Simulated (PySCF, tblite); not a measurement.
# C5H14SeSi: geometry, infrared bands and NMR shifts

Wanted: the infrared bands and NMR shifts of C5H14SeSi (`C[Se][Si@@H](C)C(C)C`), by calculation.

Computed with tblite 0.8.0 and PySCF 2.14.0, with density-fitted response routines of our own, on a single molecule in the gas phase. Atoms are numbered from 0 throughout.

**1. The molecule as given**

21 atoms, charge 0, multiplicity 1; geometry from: force field or distance geometry start.

Bonds of the start (Å): C0–Se1 1.94, Se1–Si2 2.27, Si2–C3 1.85, Si2–C4 1.88, C4–C5 1.49, C4–C6 1.53, C0–H7 1.11, C0–H8 1.12, C0–H9 1.12, Si2–H10 1.48, C3–H11 1.13, C3–H12 1.11, C3–H13 1.10, C4–H14 1.11, C5–H15 1.11, C5–H16 1.12, C5–H17 1.10, C6–H18 1.11, C6–H19 1.11, C6–H20 1.11.

**2. Relaxing the molecule with GFN2-xTB**

What the job is given:

```
{"job": {"kind": "relax", "xc": "GFN2-xTB", "basis": "xTB"}, "charge": 0, "multiplicity": 1}
C      3.556000    -0.299300    -0.918300
Se     1.690600    -0.394600    -1.424400
Si     0.268900    -0.602500     0.328300
C      0.608300     0.567300     1.717400
C     -1.442500    -0.357400    -0.409800
C     -2.560100    -0.483800     0.570500
C     -1.472300     0.947500    -1.199300
H      3.895900    -1.140800    -0.274700
H      4.151100    -0.392300    -1.858100
H      3.828300     0.692200    -0.477100
H      0.257200    -1.968300     0.890500
H      0.059000     0.175700     2.627500
H      1.673000     0.594400     2.033400
H      0.245900     1.594300     1.545800
H     -1.554000    -1.157500    -1.177600
H     -3.074700    -1.450500     0.373200
H     -3.305800     0.307800     0.315500
H     -2.259900    -0.392400     1.623900
H     -0.593500     1.054900    -1.868300
H     -2.353600     0.890100    -1.871200
H     -1.626800     1.832300    -0.547700
```

The run is started by

```sh
$ OMP_NUM_THREADS=1 python probes_run.py task.json out
```

This one command runs all jobs of the session in turn.

Standard output:

```text
step      E/eV     max force
  0    -618.72617    2.294
  1    -618.94684    0.586
  2    -619.00461    0.424
  3    -619.03627    0.427
  4    -619.06514    0.306
  5    -619.07785    0.230
  6    -619.08715    0.208
  7    -619.09590    0.236
  8    -619.10463    0.242
  9    -619.11201    0.215
 10    -619.11787    0.178
 11    -619.12305    0.158
 12    -619.12828    0.165
 13    -619.13348    0.250
 14    -619.13894    0.257
 15    -619.14534    0.178
 16    -619.15304    0.197
 17    -619.16205    0.245
 18    -619.17217    0.242
 19    -619.18251    0.221
 20    -619.19197    0.240
 21    -619.20054    0.209
 22    -619.20857    0.258
 23    -619.21723    0.285
 24    -619.22756    0.243
 25    -619.23809    0.257
 26    -619.24685    0.243
 27    -619.25406    0.283
 28    -619.26017    0.246
 29    -619.26567    0.205
 30    -619.27066    0.224
 31    -619.27534    0.256
 32    -619.28073    0.220
 33    -619.29095    0.218
 34    -619.29866    0.267
 35    -619.30741    0.281
 36    -619.31288    0.227
 37    -619.31810    0.174
 38    -619.32248    0.270
 39    -619.32730    0.236
 40    -619.33403    0.196
 41    -619.33750    0.154
 42    -619.34085    0.118
 43    -619.34289    0.098
 44    -619.34440    0.077
 45    -619.34555    0.078
 46    -619.34667    0.080
 47    -619.34783    0.077
 48    -619.34903    0.098
 49    -619.35023    0.110
 50    -619.35148    0.098
 51    -619.35290    0.095
 52    -619.35436    0.075
 53    -619.35555    0.088
 54    -619.35649    0.071
 55    -619.35732    0.064
 56    -619.35804    0.060
 57    -619.35863    0.074
 58    -619.35904    0.063
 59    -619.35932    0.042
 60    -619.35954    0.035
 61    -619.35974    0.031
 62    -619.35995    0.046
 63    -619.36020    0.044
 64    -619.36053    0.046
 65    -619.36091    0.053
 66    -619.36127    0.044
 67    -619.36156    0.053
 68    -619.36180    0.046
 69    -619.36205    0.039
 70    -619.36235    0.037
 71    -619.36264    0.039
 72    -619.36288    0.040
 73    -619.36313    0.040
 74    -619.36345    0.045
 75    -619.36389    0.052
 76    -619.36433    0.045
 77    -619.36467    0.037
 78    -619.36491    0.037
 79    -619.36515    0.037
 80    -619.36541    0.037
 81    -619.36559    0.023
 82    -619.36568    0.020
 83    -619.36576    0.021
 84    -619.36586    0.033
 85    -619.36602    0.040
 86    -619.36621    0.032
 87    -619.36641    0.036
 88    -619.36662    0.038
 89    -619.36688    0.039
 90    -619.36717    0.040
 91    -619.36740    0.029
 92    -619.36756    0.038
 93    -619.36771    0.033
 94    -619.36789    0.028
 95    -619.36809    0.029
 96    -619.36822    0.018
 97    -619.36829    0.017
 98    -619.36834    0.016
 99    -619.36843    0.020
100    -619.36856    0.023
101    -619.36869    0.018
102    -619.36879    0.021
103    -619.36887    0.022
104    -619.36897    0.021
105    -619.36909    0.022
106    -619.36921    0.023
107    -619.36931    0.022
108    -619.36940    0.021
109    -619.36950    0.021
110    -619.36959    0.021
111    -619.36967    0.019
112    -619.36975    0.023
113    -619.36983    0.021
114    -619.36994    0.028
115    -619.37007    0.032
116    -619.37024    0.030
117    -619.37044    0.031
118    -619.37062    0.030
119    -619.37075    0.017
120    -619.37081    0.016
121    -619.37084    0.013
122    -619.37088    0.011
123    -619.37090    0.011
124    -619.37093    0.012
125    -619.37096    0.016
126    -619.37099    0.013
127    -619.37102    0.016
128    -619.37104    0.017
129    -619.37107    0.014
130    -619.37110    0.010
131    -619.37113    0.012
132    -619.37115    0.012
133    -619.37118    0.010
134    -619.37120    0.011
135    -619.37123    0.014
136    -619.37126    0.017
137    -619.37130    0.015
138    -619.37135    0.018
139    -619.37141    0.021
140    -619.37148    0.023
141    -619.37156    0.031
142    -619.37166    0.028
143    -619.37172    0.043
144    -619.37182    0.016
145    -619.37187    0.012
146    -619.37190    0.014
147    -619.37193    0.013
148    -619.37196    0.011
149    -619.37197    0.009
```

Relaxation path: (not every step is listed)

```
step  energy from step 0 (eV)  largest force (eV/Å)
   0                   0.0000                2.2935
   1                  -0.2207                0.5864
   2                  -0.2784                0.4238
   3                  -0.3101                0.4275
   4                  -0.3390                0.3059
   5                  -0.3517                0.2300
   6                  -0.3610                0.2081
   7                  -0.3697                0.2362
   8                  -0.3785                0.2422
  21                  -0.4744                0.2091
  34                  -0.5725                0.2668
  47                  -0.6217                0.0766
  60                  -0.6334                0.0346
  73                  -0.6370                0.0404
  86                  -0.6400                0.0321
  99                  -0.6423                0.0203
 112                  -0.6436                0.0228
 125                  -0.6448                0.0158
 138                  -0.6452                0.0181
 144                  -0.6456                0.0160
 145                  -0.6457                0.0121
 146                  -0.6457                0.0145
 147                  -0.6458                0.0135
 148                  -0.6458                0.0110
 149                  -0.6458                0.0087
```

Close pairs (by a distance rule), those that changed most:

| bond | before (Å) | after (Å) | change (Å) |
| --- | --- | --- | --- |
| Si2–C3 | 1.847 | 1.906 | +0.058 |
| C3–H11 | 1.133 | 1.085 | -0.048 |
| Se1–Si2 | 2.266 | 2.303 | +0.036 |
| C0–H9 | 1.119 | 1.086 | -0.033 |
| C4–C5 | 1.492 | 1.524 | +0.032 |
| Si2–C4 | 1.880 | 1.911 | +0.031 |
| C0–H8 | 1.116 | 1.086 | -0.031 |
| C5–H16 | 1.117 | 1.089 | -0.028 |

The end geometry stands in the next job.

**3. Vibrational analysis with GFN2-xTB**

What the job is given:

```
{"job": {"kind": "ir", "xc": "GFN2-xTB", "basis": "xTB"}, "charge": 0, "multiplicity": 1}
C      3.429889    -0.515190    -0.721808
Se     1.771063     0.011952    -1.605115
Si     0.356708    -0.486392     0.142404
C      0.686102     0.687455     1.607043
C     -1.421787    -0.324723    -0.537062
C     -2.446888    -0.592086     0.557822
C     -1.656939     1.042572    -1.171785
H      3.348511    -1.547951    -0.396569
H      4.231705    -0.414357    -1.446857
H      3.610173     0.139384     0.125856
H      0.640193    -1.877013     0.540257
H     -0.029470     0.529957     2.407642
H      1.679067     0.531558     2.018668
H      0.619258     1.726350     1.293698
H     -1.553644    -1.082023    -1.316784
H     -2.292699    -1.571354     1.004729
H     -3.457091    -0.556422     0.152666
H     -2.372893     0.157061     1.342897
H     -0.910771     1.239971    -1.941818
H     -2.642067     1.088458    -1.633468
H     -1.597340     1.829737    -0.422886
```

Standard output:

```text
mode    cm-1     km/mol
  1      28.0      2.25
  2      38.1      0.47
  3      91.0      1.17
  4      99.5      0.16
  5     121.5      0.39
  6     140.5      1.51
  7     151.2      3.25
  8     158.7      0.25
  9     229.2      0.29
 10     236.5      1.34
 11     247.7      0.75
 12     335.8      7.24
 13     377.9     33.30
 14     414.8     13.81
 15     571.2      7.69
 16     599.5     60.20
 17     617.8    177.63
 18     648.4     99.50
 19     750.7    104.29
 20     810.2    191.88
 21     817.1    106.67
 22     891.1      4.98
 23     891.7     17.32
 24     945.6      4.69
 25     948.5     15.59
 26     994.3      1.67
 27    1043.5     15.39
 28    1136.1      2.25
 29    1178.4      1.29
 30    1274.6      3.73
 31    1289.6     16.53
 32    1302.8      0.04
 33    1356.8     15.27
 34    1411.7      2.86
 35    1424.5      1.16
 36    1439.6      4.73
 37    1443.7      6.37
 38    1468.3      1.24
 39    1476.3      0.78
 40    1494.6      1.77
 41    1506.3      1.91
 42    1510.1      2.70
 43    1515.3      3.74
 44    2155.0    305.31
 45    2927.5     40.49
 46    2999.8     41.92
 47    3011.7     18.50
 48    3014.9     82.41
 49    3016.2      3.76
 50    3025.2     13.15
 51    3025.6      3.98
 52    3027.9      9.37
 53    3031.1     69.98
 54    3035.7     20.58
 55    3037.6     25.00
 56    3038.9      8.98
 57    3046.7     21.07
```

The strongest bands and the atoms that carry them (share of the mass-weighted mode):

```csv
cm⁻¹,km/mol,atoms
618,177.6,H10 87 %
648,99.5,"H10 23 %, C4 19 %, Si2 18 %, C3 15 %"
751,104.3,"Si2 39 %, C3 35 %"
810,191.9,"H11 40 %, H12 24 %, C3 16 %"
817,106.7,"H13 37 %, H12 24 %, C3 16 %"
2155,305.3,H10 97 %
3015,82.4,"H19 59 %, H16 17 %, H20 11 %"
3031,70.0,"H17 33 %, H20 32 %, H15 12 %, H13 10 %"
```

**4. Shielding tensors: PBE0/pcSseg-1**

Settings changed since step 3:

```diff
@@ -1,2 +1,2 @@
-{"job": {"kind": "ir", "xc": "GFN2-xTB", "basis": "xTB"}, "charge": 0, "multiplicity": 1}
+{"job": {"kind": "nmr", "xc": "PBE0", "basis": "pcSseg-1"}, "charge": 0, "multiplicity": 1}
 C      3.429889    -0.515190    -0.721808
```

Level: GIAO PBE0/pcSseg-1 NMR shielding, non-relativistic, gas phase.

Standard output:

```text
coarse grid: 74256 points
cycle   1  E = -2889.0345054632  dE = -6.937e-01  |g| = 7.937e-01  |ddm| = 4.029e+00
cycle   2  E = -2889.0261697629  dE =  8.336e-03  |g| = 6.226e-01  |ddm| = 8.652e-01
cycle   3  E = -2889.0975648522  dE = -7.140e-02  |g| = 1.435e-01  |ddm| = 5.704e-01
cycle   4  E = -2889.1028204015  dE = -5.256e-03  |g| = 2.521e-02  |ddm| = 1.658e-01
cycle   5  E = -2889.1029801679  dE = -1.598e-04  |g| = 8.176e-03  |ddm| = 3.926e-02
cycle   6  E = -2889.1029957041  dE = -1.554e-05  |g| = 1.222e-03  |ddm| = 9.137e-03
cycle   7  E = -2889.1029959774  dE = -2.734e-07  |g| = 2.253e-04  |ddm| = 1.477e-03
final grid: 156248 points
cycle   8  E = -2889.1030522074  dE = -8.065e-08  |g| = 1.889e-04  |ddm| = 1.888e-03
cycle   9  E = -2889.1030522082  dE = -8.745e-10  |g| = 1.905e-04  |ddm| = 4.142e-04
cycle  10  E = -2889.1030522159  dE = -7.638e-09  |g| = 2.621e-05  |ddm| = 1.957e-04
cycle  11  E = -2889.1030522160  dE = -1.601e-10  |g| = 5.755e-06  |ddm| = 3.316e-05
converged SCF energy = -2889.1030522160

GIAO shielding tensors (ppm)
atom      isotropic    diamagn.    paramagn.     s11        s22        s33       span
  0 C      179.163     248.177     -69.014    169.949    174.065    193.474     23.524
  1 Se    2050.734    3004.263    -953.528   1841.453   1891.921   2418.829    577.377
  2 Si     335.129     881.692    -546.562    295.814    329.856    379.719     83.905
  3 C      192.477     256.241     -63.764    178.894    197.372    201.165     22.271
  4 C      168.247     252.257     -84.010    163.539    167.999    173.203      9.664
  5 C      166.923     247.817     -80.894    153.519    159.238    188.012     34.494
  6 C      166.714     248.837     -82.123    152.811    162.123    185.206     32.395
  7 H       29.804      29.696       0.107     23.327     27.337     38.746     15.419
  8 H       29.939      28.141       1.798     23.188     26.619     40.010     16.822
  9 H       29.779      30.191      -0.412     22.396     28.419     38.522     16.126
 10 H       26.669      31.378      -4.709     22.997     25.294     31.717      8.721
 11 H       31.521      32.089      -0.568     25.799     29.395     39.369     13.570
 12 H       31.210      31.549      -0.339     25.678     30.068     37.884     12.206
 13 H       31.556      32.722      -1.166     27.711     29.305     37.651      9.940
 14 H       30.480      33.230      -2.750     26.351     29.117     35.972      9.621
 15 H       30.478      30.341       0.138     25.468     28.324     37.642     12.174
 16 H       30.434      29.405       1.028     25.725     27.615     37.960     12.234
 17 H       30.898      31.334      -0.436     26.289     30.473     35.932      9.643
 18 H       30.449      31.918      -1.469     23.356     32.374     35.618     12.262
 19 H       30.558      30.207       0.352     25.963     27.579     38.133     12.169
 20 H       30.954      32.022      -1.068     27.112     29.894     35.857      8.745
```

Wall time 56 s (1 thread of Arm Neoverse V1, shared host); peak memory 0.93 GiB.

The references, computed at this level on geometries of the same kind, shield at (ppm): 1H TMS 31.72, 13C TMS 186.9, 29Si TMS 349.2, 77Se Me2Se 1758. Their shielding less the atom's gives the shift. The references are single molecules in the gas phase. Atoms listed in one row are averaged.

| atoms | environment | σ (ppm) | δ (ppm) |
| --- | --- | --- | --- |
| C6 | methyl carbon | 166.7 | 20.2 |
| C5 | methyl carbon | 166.9 | 20.0 |
| C4 | sp3 CH bonded to Si | 168.2 | 18.7 |
| C0 | methyl carbon bonded to Se | 179.2 | 7.8 |
| C3 | methyl carbon bonded to Si | 192.5 | -5.6 |
| H10 | hydrogen on a silicon bonded to 2 C, Se | 26.67 | 5.05 |
| H7, H8, H9 | hydrogen on a methyl carbon bonded to Se | 29.84 | 1.88 |
| H14 | hydrogen on an sp3 CH bonded to Si | 30.48 | 1.24 |
| H15, H16, H17 | hydrogen on a methyl carbon | 30.60 | 1.11 |
| H18, H19, H20 | hydrogen on a methyl carbon | 30.65 | 1.06 |
| H11, H12, H13 | hydrogen on a methyl carbon bonded to Si | 31.43 | 0.29 |
| Se1 | selenium bonded to C, Si | 2051 | -292 |
| Si2 | silicon bonded to 2 C, Se, H | 335.1 | 14.0 |

Charges from the same density, by scheme (e):

```
atoms  Mulliken    IAO  Hirshfeld  ESP fit
   C0     -0.34  -0.53      -0.13    -0.37
  Se1     -0.43  -0.13      -0.07    -0.25
  Si2      0.81   0.77       0.32     0.13
   C3     -0.62  -0.72      -0.22    -0.32
   C4     -0.61  -0.35      -0.10     0.39
   C5     -0.24  -0.41      -0.12    -0.47
   C6     -0.24  -0.41      -0.12    -0.56
```

Mayer bond orders: C0–Se1 1.02, Se1–Si2 0.93, Si2–C3 0.95, Si2–C4 0.89, C4–C5 1.03, C4–C6 1.03.

**5. What came out**

| quantity | value |
| --- | --- |
| strongest single infrared mode (GFN2-xTB) | 2155 cm⁻¹, 305 km/mol |
| zero-point energy (GFN2-xTB) | 109.8 kcal/mol |
| 13C shifts against TMS (PBE0/pcSseg-1) | 20.2, 20.0, 18.7, 7.8, -5.6 ppm |
| 1H shifts against TMS (PBE0/pcSseg-1, means over atoms taken as alike) | 5.05, 1.88, 1.24, 1.11, 1.06, 0.29 ppm |
| 77Se shifts against Me2Se (PBE0/pcSseg-1) | -292 ppm |
| 29Si shifts against TMS (PBE0/pcSseg-1) | 14.0 ppm |

Over 149 steps the energy fell by 0.646 eV; of the close pairs, Si2–C3 changed most, 1.847 to 1.906 Å. All 57 modes are real, so the xTB geometry is a minimum. The strongest single mode, at 2155 cm⁻¹, moves mainly H10. GFN2-xTB is a fitted tight-binding method: band positions and strengths are rough. Its intensities can rank the bands wrongly. At PBE0/pcSseg-1: The widest tensor belongs to Se1: span 577 ppm, with a paramagnetic part of -954 ppm. Spin-orbit coupling is left out, which matters for shieldings and couplings at and beside the heavy atoms.
